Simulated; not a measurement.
# BaTe (rocksalt type): optics runs under varied settings, part 2 of 2

Aim: run 3 optics inputs for BaTe (rocksalt type) as typed, and read from each log whether it ends well.

Plane waves, PAW; the settings change from run to run, as each input shows; no spin-orbit coupling unless a run is so named. The steps go on from the part before.

### Step 3. Try 2

input.yaml

```yaml
crystal:
  lattice:
    - [0.0, 3.5323868345, 3.5323868345]
    - [3.5323868345, 0.0, 3.5323868345]
    - [3.5323868345, 3.5323868345, 0.0]
  atoms:
    - { symbol: Ba, position: [0.0, 0.0, 0.0] }
    - { symbol: Te, position: [0.5, 0.5, 0.5] }
kpoints:
  mp_grid: { grid: [4, 4, 4] }
hamiltonian:
  xc: r2scan
scf:
  occupations: { method: fixed }
output:
  optics:
    e_range: [2, 30]
    de: 0.05
    sigma: 0.15
    scissors: 0
    scheme: fermi_dirac
    bands: auto
    kdotp_interpolation: "off"
  write_density: true
  write_potential: true
  elf: true
  volumetric_format: npy
```

Run with:

```sh
> dft run input.yaml --threads 4 --pin off --max-ram 3686MiB --backend cpu --events-out ev --progress --plain --runs-dir out
```

What it wrote:

```text
Warning: RAYON_NUM_THREADS=4 ignored (pool sized by the plan → 4); use --threads N
Engine: dft, aarch64-unknown-linux-gnu
Pseudopotentials: kind: paw
Pseudopotential: Ba, paw, valence charge 10, recommended cutoff 500 eV (meta_gga), Ba.paw
Pseudopotential: Te, paw, valence charge 16, recommended cutoff 500 eV (meta_gga), Te.paw
Functional definition: r2SCAN
  parameter k0 = 0.174
  parameter k1 = 0.065
  parameter a1 = 4.9479
  exchange = r2scan_x(k0 = k0, k1 = k1, a1 = a1)
  correlation = r2scan_c
Crystal: 2 atoms, lattice volume = 88.153 Å³
Basis set: ecut = 500 eV, 2229 PW (Γ), exchange–correlation on 160×160×160 points (64 copies of the dense FFT grid, shifted against one another)
Bands: 17, of which v1, the nominal top of the filled ones, is band 13 counted from 1 (12 counted from 0)
Symmetry: 48 space group operations
Space group: Fm-3m (ITA 225), of the structure as read, at distance tolerance 4.5e-5 Å
k-points: 8 of 64
Non-local potential: Ba, projectors of the file, l = 0: 3, l = 1: 2, l = 2: 2, l = 3: 2
Non-local potential: Te, projectors of the file, l = 0: 2, l = 1: 2, l = 2: 2, l = 3: 2
PAW form: soft (Blöchl's): semilocal exchange-correlation on the pseudo side does not see the compensation charge
PAW frozen core: Ba, regenerated for the run's functional (the file was generated under x = pbe(κ = 0.804, μ = 0.2195149727645171), c = pbe(β = 0.06672455060314922))
PAW frozen core: Te, regenerated for the run's functional (the file was generated under x = pbe(κ = 0.804, μ = 0.2195149727645171), c = pbe(β = 0.06672455060314922))
PAW one-centre angular grid: Ba, 302 points (default); XC on 160 Gauss nodes
PAW one-centre angular grid: Te, 590 points (default); XC on 160 Gauss nodes
Initial density: superposition of atomic densities (neutral atoms: chi_scale 0, normalization atom), corrected by the library's trained network
Initial wavefunctions: pseudopotential atomic-orbital guess
Functional: x = r2scan, c = r2scan; τ floored in thin density (d = 2e-4 eV/Å³)
SCF iter   1: F=—  HF=-12963.483078 eV  |F-HF|=—  |Δ(HF+E_count)|=         —  Δρ=3.16e-3  dr2=1.48e-2  dr2_τ=2.45e-3  ethr=1.77e-3  ⟨swp⟩=5.5  Hψ=660  notcnv=0  defer=11
preconditioner: auto → none  [insulator: Δε(μ)=2.055 eV  Ē_g=11.895 eV  n_scr=14 (ndim 8)  ℏωp=14.8 eV  f_vac=0.013  ε∞_Penn≈2.5]
SCF iter   2: F=—  HF=-12963.519220 eV  |F-HF|=—  |Δ(HF+E_count)|=   3.61e-2  Δρ=1.30e-3  dr2=9.93e-4  dr2_τ=2.08e-4  ethr=5.68e-5  ⟨swp⟩=3.2  Hψ=307  notcnv=0  defer=14
SCF iter   3: F=—  HF=-12963.519525 eV  |F-HF|=—  |Δ(HF+E_count)|=   3.05e-4  Δρ=6.04e-4  dr2=1.82e-4  dr2_τ=1.98e-5  ethr=3.82e-6  ⟨swp⟩=2.0  Hψ=258  notcnv=0  defer=14
SCF iter   4: F=—  HF=-12963.519690 eV  |F-HF|=—  |Δ(HF+E_count)|=   1.65e-4  Δρ=1.84e-4  dr2=1.51e-5  dr2_τ=1.27e-6  ethr=7.00e-7  ⟨swp⟩=2.0  Hψ=207  notcnv=0  defer=14
SCF iter   5: F=—  HF=-12963.519711 eV  |F-HF|=—  |Δ(HF+E_count)|=   2.09e-5  Δρ=1.29e-5  dr2=1.34e-7  dr2_τ=3.68e-9  ethr=5.82e-8  ⟨swp⟩=2.0  Hψ=192  notcnv=0  defer=9
SCF iter   6: F=—  HF=-12963.519714 eV  |F-HF|=—  |Δ(HF+E_count)|=   2.90e-6  Δρ=2.48e-6  dr2=3.70e-9  dr2_τ=5.92e-10  ethr=5.16e-10  ⟨swp⟩=2.0  Hψ=239  notcnv=0  defer=3
SCF iter   7: F=—  HF=-12963.519714 eV  |F-HF|=—  |Δ(HF+E_count)|=   6.08e-9  Δρ=4.23e-7  dr2=8.00e-11  dr2_τ=6.57e-12  ethr=1.42e-11  ⟨swp⟩=2.0  Hψ=205  notcnv=0  defer=3
SCF iter   8: F=-12963.519714 eV  HF=-12963.519714 eV  |F-HF|=3.64e-12  |Δ(HF+E_count)|=  8.55e-11  Δρ=2.45e-8  dr2=2.58e-13  dr2_τ=4.34e-14  ethr=1.00e-12  ⟨swp⟩=5.8  Hψ=674  notcnv=0
SCF 1 converged in 8 iterations: F = -12963.519714 eV  dr2 = 2.58e-13
NSCF: frozen V_eff on 8 k-points
NSCF: frozen V_eff on 1 k-points
SCF converged after 8 iterations
Free energy (F): -12963.519714 eV
Harris-Foulkes:  -12963.519714 eV  (|F-HF|=3.64e-12)
Internal energy: -12963.519714 eV  (E = F + TS)
E sigma→0 (E₀):  -12963.519714 eV
Fermi energy:    5.896795 eV
--- Per-component energies (eV) ---
  E_band       = -357.924707
  E_kinetic    = 349.036145
  E_local      = -1877.498246  (includes V_loc(G=0)·N_el)
  E_nonlocal   = -254.313910
  E_hartree    = 1049.480288
  E_xc         = -273.095959
  E_vxc        = -259.994931  (∫ρ·V_xc dr)
  E_paw        = -9938.690795  (= ΣΔE_a)
  E_vpaw       = -428.047100  (= ΣTr[D̂ρ^β])
  E_aug_tail   = -0.000037  (compensation charges beyond the density's cutoff)
  E_vtau       = 13.932781  (kinetic-family band-sum trace: ∫τ·v_τ [+ j·A + Jᵃ·Aᵃ] dr)
  E_ewald      = -2018.792471
  E_core_change = 0.355271  (= ΣΔE_core)
  E_smearing   = -0.000000  (= −TS)
  E_closure    = 0.000000  (closes the sum)
  Σ components = -12963.519714   (vs F -12963.519714, Δ=0.00e0)
--- Band table (eV; the first three rows and the last of 8) ---
  k-point 0: bands = ["-29.6648", "-29.6648", "-29.6544", "-29.6544", "-29.6544", "-21.8838", "-6.6263", "-6.6263", "-6.6263", "-3.8049", "5.8968", "5.8968", "5.8968", "9.3232", "9.3232", "9.3232", "9.4346"]
  k-point 1: bands = ["-29.6648", "-29.6648", "-29.6544", "-29.6543", "-29.6543", "-21.8777", "-6.8350", "-6.6305", "-6.6305", "-3.4499", "4.6542", "5.3090", "5.3090", "9.4782", "10.0239", "10.0239", "11.2486"]
  k-point 2: bands = ["-29.6648", "-29.6648", "-29.6543", "-29.6543", "-29.6543", "-21.8716", "-7.0118", "-6.6346", "-6.6346", "-3.1105", "3.8154", "4.8854", "4.8854", "10.4511", "11.1548", "11.3119", "11.3119"]
  k-point 7: bands = ["-29.6650", "-29.6647", "-29.6543", "-29.6543", "-29.6541", "-21.8671", "-6.7626", "-6.7578", "-6.7578", "-3.4117", "4.7264", "5.0189", "5.0189", "9.8285", "9.8285", "11.3070", "11.5739"]
```

Wall time 4.1 s (4 threads of Arm Neoverse V1, shared host); peak memory 0.59 GiB.

From the head of optics.tsv:

```
# eps_inf(xx yy zz) = 5.955497 5.955497 5.955497
# eps_inf_bands = all
# eps_inf_summed_bands(xx yy zz) = 5.941618 5.941618 5.941618
# eps_inf_completed(xx yy zz) = 5.955497 5.955497 5.955497
# eps_inf_relative_error = 0.1027
# f_sum_n_eff(xx yy zz) = 24.893892 24.893892 24.893892 of n_electrons = 26.000000
# n_bands = 71
# n_bands_set_by = photon_energy
# valid_up_to_ev = 31.826473
# least_direct_gap_ev = 2.360672e0 at k(fractional) = 0.000000 -0.500000 -0.500000, k_point = 6, channel = 0, bands = 12 13 (counted from 0)
```

The dielectric function from optics.tsv (isotropic), one row in 36 (narrow peaks fall between the rows):

```tsv
E (eV)	ε₂ xx	ε₁ xx
2.00	0.70	8.16
3.80	6.88	7.83
5.60	7.42	2.43
7.40	3.03	-2.56
9.20	1.66	-0.46
11.00	0.82	0.65
12.80	0.64	0.55
14.60	0.74	0.90
16.40	1.11	1.82
18.20	3.17	0.70
20.00	0.39	0.18
21.80	0.54	-0.14
23.60	0.26	0.19
25.40	0.20	0.50
27.20	0.16	0.62
29.00	0.10	0.62
```

Tallest peaks of ε₂: 8.8 at 4.70 eV, 7.5 at 5.55 eV, 8.9 at 6.50 eV.

### Step 4. Try 3

input.yaml

```yaml
crystal:
  lattice:
    - [0.0, 3.5323868345, 3.5323868345]
    - [3.5323868345, 0.0, 3.5323868345]
    - [3.5323868345, 3.5323868345, 0.0]
  atoms:
    - { symbol: Ba, position: [0.0, 0.0, 0.0] }
    - { symbol: Te, position: [0.5, 0.5, 0.5] }
kpoints:
  mp_grid: { grid: [8, 8, 8] }
hamiltonian:
  xc: lda
scf:
  occupations: { method: fixed }
output:
  optics:
    e_range: [0, 15]
    de: 0.1
    sigma: 0.05
    scissors: 0
    scheme: fermi_dirac
    bands: scf
    kdotp_interpolation: "off"
```

Run with:

```sh
> dft run input.yaml --threads 4 --pin off --max-ram 3686MiB --backend cpu --events-out ev --progress --plain --runs-dir out
```

What it wrote:

```text
Warning: RAYON_NUM_THREADS=4 ignored (pool sized by the plan → 4); use --threads N
[... 4 set-up lines as earlier in the session ...]
Functional definition: SPW92
  exchange = slater_x
  correlation = pw_c
Crystal: 2 atoms, lattice volume = 88.153 Å³
Basis set: ecut = 420 eV, 1759 PW (Γ)
Bands: 17, of which v1, the nominal top of the filled ones, is band 13 counted from 1 (12 counted from 0)
[... 2 set-up lines as earlier in the session ...]
k-points: 29 of 512
[... 9 set-up lines as earlier in the session ...]
Functional: x = slater, c = lda
SCF iter   1: F=—  HF=-12610.350140 eV  |F-HF|=—  |Δ(HF+E_count)|=         —  Δρ=3.64e-3  dr2=7.05e-3  ethr=1.77e-3  ⟨swp⟩=5.9  Hψ=2432  notcnv=0  defer=41
preconditioner: auto → none  [insulator: Δε(μ)=1.501 eV  Ē_g=11.074 eV  n_scr=14 (ndim 8)  ℏωp=14.8 eV  f_vac=0.013  ε∞_Penn≈2.8]
SCF iter   2: F=—  HF=-12610.347662 eV  |F-HF|=—  |Δ(HF+E_count)|=   2.48e-3  Δρ=1.67e-3  dr2=1.08e-3  ethr=2.71e-5  ⟨swp⟩=3.5  Hψ=1136  notcnv=0  defer=53
SCF iter   3: F=—  HF=-12610.347633 eV  |F-HF|=—  |Δ(HF+E_count)|=   2.92e-5  Δρ=5.09e-4  dr2=1.87e-4  ethr=4.14e-6  ⟨swp⟩=2.0  Hψ=641  notcnv=0  defer=53
SCF iter   4: F=—  HF=-12610.347611 eV  |F-HF|=—  |Δ(HF+E_count)|=   2.21e-5  Δρ=4.76e-5  dr2=2.03e-6  ethr=7.20e-7  ⟨swp⟩=2.5  Hψ=759  notcnv=0  defer=49
SCF iter   5: F=—  HF=-12610.347611 eV  |F-HF|=—  |Δ(HF+E_count)|=   4.51e-8  Δρ=7.40e-6  dr2=9.42e-8  ethr=7.80e-9  ⟨swp⟩=2.0  Hψ=870  notcnv=0  defer=16
SCF iter   6: F=—  HF=-12610.347611 eV  |F-HF|=—  |Δ(HF+E_count)|=   3.07e-8  Δρ=1.87e-6  dr2=3.42e-9  ethr=3.62e-10  ⟨swp⟩=2.3  Hψ=816  notcnv=0  defer=16
SCF iter   7: F=—  HF=-12610.347611 eV  |F-HF|=—  |Δ(HF+E_count)|=  7.28e-11  Δρ=3.27e-7  dr2=2.63e-10  ethr=1.32e-11  ⟨swp⟩=2.7  Hψ=871  notcnv=0  defer=16
SCF iter   8: F=-12610.347611 eV  HF=-12610.347611 eV  |F-HF|=5.46e-12  |Δ(HF+E_count)|=  8.91e-11  Δρ=4.94e-8  dr2=5.72e-12  ethr=1.00e-12  ⟨swp⟩=6.2  Hψ=2884  notcnv=0
SCF 1 converged in 8 iterations: F = -12610.347611 eV  dr2 = 5.72e-12
SCF converged after 8 iterations
Free energy (F): -12610.347611 eV
Harris-Foulkes:  -12610.347611 eV  (|F-HF|=5.46e-12)
Internal energy: -12610.347611 eV  (E = F + TS)
E sigma→0 (E₀):  -12610.347611 eV
Fermi energy:    5.839107 eV
--- Per-component energies (eV) ---
  E_band       = -348.027253
  E_kinetic    = 349.893248
  E_local      = -1887.348335  (includes V_loc(G=0)·N_el)
  E_nonlocal   = -244.461708
  E_hartree    = 1048.567443
  E_xc         = -290.843877
  E_vxc        = -240.882255  (∫ρ·V_xc dr)
  E_paw        = -9568.322892  (= ΣΔE_a)
  E_vpaw       = -422.362780  (= ΣTr[D̂ρ^β])
  E_aug_tail   = -0.000196  (compensation charges beyond the density's cutoff)
  E_ewald      = -2018.792471
  E_core_change = 0.961177  (= ΣΔE_core)
  E_smearing   = -0.000000  (= −TS)
  E_closure    = 0.000000  (closes the sum)
  Σ components = -12610.347611   (vs F -12610.347611, Δ=0.00e0)
--- Band table (eV; the first three rows and the last of 29) ---
  k-point 0: bands = ["-28.9957", "-28.9957", "-28.9869", "-28.9869", "-28.9869", "-21.1811", "-6.2664", "-6.2664", "-6.2664", "-3.6996", "5.8391", "5.8391", "5.8391", "8.4614", "8.7527", "8.7527", "8.7527"]
  k-point 1: bands = ["-28.9957", "-28.9957", "-28.9869", "-28.9869", "-28.9869", "-21.1794", "-6.3330", "-6.2680", "-6.2680", "-3.5951", "5.3332", "5.6293", "5.6293", "8.7010", "8.9362", "8.9362", "9.1828"]
  k-point 2: bands = ["-28.9957", "-28.9957", "-28.9869", "-28.9869", "-28.9869", "-21.1754", "-6.4777", "-6.2718", "-6.2718", "-3.3545", "4.5139", "5.2324", "5.2324", "8.8582", "9.4269", "9.4269", "10.4101"]
  k-point 28: bands = ["-28.9958", "-28.9956", "-28.9869", "-28.9869", "-28.9867", "-21.1654", "-6.4054", "-6.4018", "-6.4018", "-3.3206", "4.6341", "4.9491", "4.9491", "9.2557", "9.2557", "10.5373", "10.8446"]
```

Run time: 1.5 s. Hardware: 4 threads of Arm Neoverse V1, shared host; peak memory 0.38 GiB.

From the head of optics.tsv:

```
# eps_inf(xx yy zz) = 5.631224 5.631224 5.631224
# eps_inf_bands = summed_by_request
# eps_inf_summed_bands(xx yy zz) = 5.631224 5.631224 5.631224
# eps_inf_relative_error = 0.0315
# f_sum_n_eff(xx yy zz) = 8.673022 8.673022 8.673022 of n_electrons = 26.000000
# n_bands = 17
# valid_up_to_ev = 2.413558
# least_direct_gap_ev = 1.891864e0 at k(fractional) = 0.000000 -0.500000 -0.500000, k_point = 20, channel = 0, bands = 12 13 (counted from 0)
```

The dielectric function from optics.tsv (isotropic), one row in 2 (narrow peaks fall between the rows), cut at 2.4 eV, above which the bands summed leave lines out:

```tsv
E (eV)	ε₂ xx	ε₁ xx
0.00	0.00	5.63
0.20	0.00	5.65
0.40	0.00	5.69
0.60	0.00	5.77
0.80	0.00	5.89
1.00	0.00	6.05
1.20	0.00	6.29
1.40	0.00	6.63
1.60	0.01	7.20
1.80	0.60	8.41
2.00	2.21	7.94
2.20	1.26	9.36
2.40	4.41	7.15
```

Tallest peaks of ε₂ in the range shown: 2.2 at 2.00 eV. ε₂ still climbs above these at the end of the range, so the main peak lies higher.

### Step 5. Summary

This closing draws on all 2 parts.

| try | settings | ended | result | time |
| --- | --- | --- | --- | --- |
| 1 | PBEsol, 4×4×4, gaussian width 0.05 eV, scissors 0.6 eV | converged | ε∞ 6.00; tallest peak of ε₂: 9.9 at 5.40 eV | 4.8 s |
| 2 | r2SCAN, 4×4×4, fermi-dirac width 0.15 eV, scissors 0 eV | converged | ε∞ 5.96; tallest peak of ε₂: 8.9 at 6.50 eV | 4.1 s |
| 3 | LDA, 8×8×8, fermi-dirac width 0.05 eV, scissors 0 eV | converged | ε∞ 5.63; tallest peak of ε₂: not reached: the spectrum is complete only to 2.4 eV | 1.5 s |

In words: 3 converged. Among the runs without a faulty setting ε∞ spans 5.63 (LDA, scissors 0 eV) to 6.00 (PBEsol, scissors 0.6 eV); meshes, bands summed and other settings differ too, as the inputs show. These values shouldn't be quoted for the material: the settings weren't chosen for accuracy.
